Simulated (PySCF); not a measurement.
# C2H7Ga (SMILES [CH3][GaH][CH3]) at MP2/aug-pc-1

What is the vertical singlet–triplet gap of C2H7Ga at MP2/aug-pc-1? Input form: a Python script.

Program for the calculation: PySCF 2.14.0.

## Step 1: The system as given

The species is C2H7Ga (10 atoms), meant as a singlet with charge 0. SMILES: `[CH3][GaH][CH3]`. The shape is that of a PBE0-D4/def2-TZVP optimisation.

Bond lengths: C1–Ga2 1.971 Å, Ga2–C3 1.971 Å, C1–H4 1.096 Å, C1–H5 1.091 Å, C1–H6 1.092 Å, Ga2–H7 1.579 Å, C3–H8 1.096 Å, C3–H9 1.091 Å, C3–H10 1.092 Å. Some angles: C1–Ga2–C3 120.1°, C1–Ga2–H7 120.0°, C3–Ga2–H7 119.9°, Ga2–C1–H4 109.0°, Ga2–C1–H5 112.5°, Ga2–C1–H6 111.5°, Ga2–C3–H8 109.0°, Ga2–C3–H9 112.5°, Ga2–C3–H10 111.5°, H4–C1–H5 107.5°.

## Step 2: A single-point energy at MP2/aug-pc-1

input.py reads:

```python
# [CH3][GaH][CH3]
from pyscf import gto, scf, mp

mol = gto.Mole()
mol.atom = '''
C   -1.063400   1.142800  -0.711800
Ga   0.649000   0.266100  -0.281300
C    0.681500  -1.321500   0.886900
H   -1.533700   0.614200  -1.548200
H   -0.935400   2.183800  -1.011500
H   -1.759700   1.095200   0.128600
H    1.997300   0.836500  -0.872600
H    0.687700  -0.994000   1.932300
H    1.569300  -1.935900   0.730500
H   -0.209600  -1.938300   0.750100
'''
mol.basis = 'aug-pc-1'
mol.max_memory = 1860
mol.verbose = 3
mol.build()

mf = scf.RHF(mol)
mf.conv_tol = 1e-10
mf.kernel()
if not mf.converged:
    mf = mf.newton().run(mf.mo_coeff, mf.mo_occ)

pt = mp.MP2(mf, frozen=11).run()
etot = pt.e_tot
print('Final energy', etot)
```

Started as:

```console
$ OMP_NUM_THREADS=1 python input.py
```

The program printed:

```text
converged SCF energy = -2002.92459501017
E(RMP2) = -2003.32141109866  E_corr = -0.396816088489233
E(SCS-RMP2) = -2003.32655616843  E_corr = -0.401961158260789
Final energy -2003.3214110986569
```

Wall time 9.3 s (1 thread of Arm Neoverse V1, shared host); peak memory 0.69 GiB.

## Step 3: The triplet, same level

job.py reads:

```python
from pyscf import gto, scf, mp

molecule = gto.M(
    atom='''
C     -1.063400     1.142800    -0.711800
Ga     0.649000     0.266100    -0.281300
C      0.681500    -1.321500     0.886900
H     -1.533700     0.614200    -1.548200
H     -0.935400     2.183800    -1.011500
H     -1.759700     1.095200     0.128600
H      1.997300     0.836500    -0.872600
H      0.687700    -0.994000     1.932300
H      1.569300    -1.935900     0.730500
H     -0.209600    -1.938300     0.750100
''',
    spin=2,
    max_memory=1860,
    basis='aug-pc-1',
    verbose=4,
)

mf = scf.UHF(molecule)
mf.conv_tol = 1e-10
mf.kernel()
if not mf.converged:
    mf = mf.newton().run(mf.mo_coeff, mf.mo_occ)

pt = mp.MP2(mf, frozen=11).run()
e_final = pt.e_tot
print('E(%s) = %.9f' % ('MP2', e_final))
```

Started as:

```console
$ OMP_NUM_THREADS=1 python job.py
```

The program printed:

```text
PySCF version 2.14.0

[... 45 lines left out ...]
WARN: HOMO 0.0117854823755388 >= LUMO -0.276477940057867
[... 5 lines left out ...]
WARN: HOMO -0.156893202231581 >= LUMO -0.208053351690304
[... 70 lines left out ...]
converged SCF energy = -2002.73729626452  <S^2> = 2.071807  2S+1 = 3.0474954
[... 1 line left out ...]
******** <class 'pyscf.mp.ump2.UMP2'> ********
nocc = (np.int64(15), np.int64(13)), nmo = (134, 134)
frozen orbitals 11
E(UMP2) = -2003.12565232095  E_corr = -0.388356056436008
E(SCS-UMP2) = -2003.12904748568  E_corr = -0.391751221161364
E_corr(same-spin) = -0.0857031306482836
E_corr(oppo-spin) = -0.302652925787725
E(MP2) = -2003.125652321
```

Wall time 42 s (1 thread of Arm Neoverse V1, shared host); peak memory 1 GiB.

## Step 4: Outcome

At MP2/aug-pc-1, 11 core orbitals frozen:

| quantity | value |
| --- | --- |
| singlet: total energy | -2003.32141 Eh |
| singlet: dipole moment (Hartree–Fock density) | 0.53 D |
| singlet: HOMO energy (Hartree–Fock orbitals) | -10.54 eV |
| singlet: LUMO energy (Hartree–Fock orbitals) | 0.72 eV |
| singlet: HOMO–LUMO gap (Hartree–Fock orbitals) | 11.26 eV |
| singlet: correlation energy (11 core orbitals frozen) | -396.8 mEh |
| triplet: total energy | -2003.12565 Eh |
| triplet: dipole moment (Hartree–Fock density) | 3.52 D |
| triplet: HOMO energy (Hartree–Fock orbitals) (highest over α and β) | -4.56 eV |
| triplet: LUMO energy (Hartree–Fock orbitals) (lowest over α and β) | -2.32 eV |
| triplet: correlation energy (11 core orbitals frozen) | -388.4 mEh |
| triplet: ⟨S²⟩ of the reference determinant | 2.072 |
| vertical energy of the triplet above the singlet | 5.327 eV |

In words: At this shape the triplet lies 5.33 eV (514 kJ/mol) above the singlet.
